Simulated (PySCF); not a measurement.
# C2N2Tb (Tb(NC)22+): the cost of one run

The runs use PySCF 2.14.0; PBE0, Tb lcecp-2-SVP with ECP53, N def2-SVP, C def2-SVP; scalar-relativistic core potentials, no spin–orbit coupling.

1 further run of the same task is left out (for a known fault of the program).

## Step 1: The starting structure

5 atoms, charge 2, spin multiplicity 1.

Bond lengths: Tb1–N2 2.213 Å, Tb1–N4 2.213 Å, N2–C3 1.180 Å, N4–C5 1.180 Å. Angles: N2–Tb1–N4 131.8°, Tb1–N2–C3 180.0°, Tb1–N4–C5 180.0°.

Coordinates:

| atom | x (Å) | y (Å) | z (Å) |
| --- | --- | --- | --- |
| Tb1 | 0.0000 | 0.0000 | 0.0000 |
| N2 | 2.0203 | 0.0000 | 0.9041 |
| C3 | 3.0974 | 0.0000 | 1.3862 |
| N4 | -2.0203 | 0.0000 | 0.9041 |
| C5 | -3.0974 | 0.0000 | 1.3862 |

Formal oxidation states: Tb +4. Each metal's 7 4f electrons lie in its core potential, so multiplicities, spins and levels count the valence alone.

## Step 2: SCF at the start, singlet

The input, run.py (the lines that set the calculation):

```python
mol = gto.M(atom='''
Tb     0.00000     0.00000     0.00000
N      2.02030     0.00000     0.90410
C      3.09740     0.00000     1.38620
N     -2.02030     0.00000     0.90410
C     -3.09740     0.00000     1.38620''',
    basis={'Tb': 'lcecp-2-SVP', 'N': 'def2-SVP', 'C': 'def2-SVP'},
    ecp={'Tb': 'lcecp-2-SVP'},
    charge=2, spin=0)
mf = dft.RKS(mol, xc='PBE0')
mf.grids.atom_grid = (50, 194)  # f atoms: unpruned, at least (60, 302)
mf = mf.density_fit()  # fitting sets: Tb AutoAux, N def2-universal-JKFIT, C def2-universal-JKFIT
mf.conv_tol = 1e-08; mf.max_cycle = 55
mf.kernel(dm0)  # dm0: free metal ions and neutral atoms
```

Run with:

```bash
$ OMP_NUM_THREADS=2 python run.py
```

What time and memory should one allow on 2 threads of Arm Neoverse V2, shared host?

About 2.1 s, with a peak of 0.43 GiB.
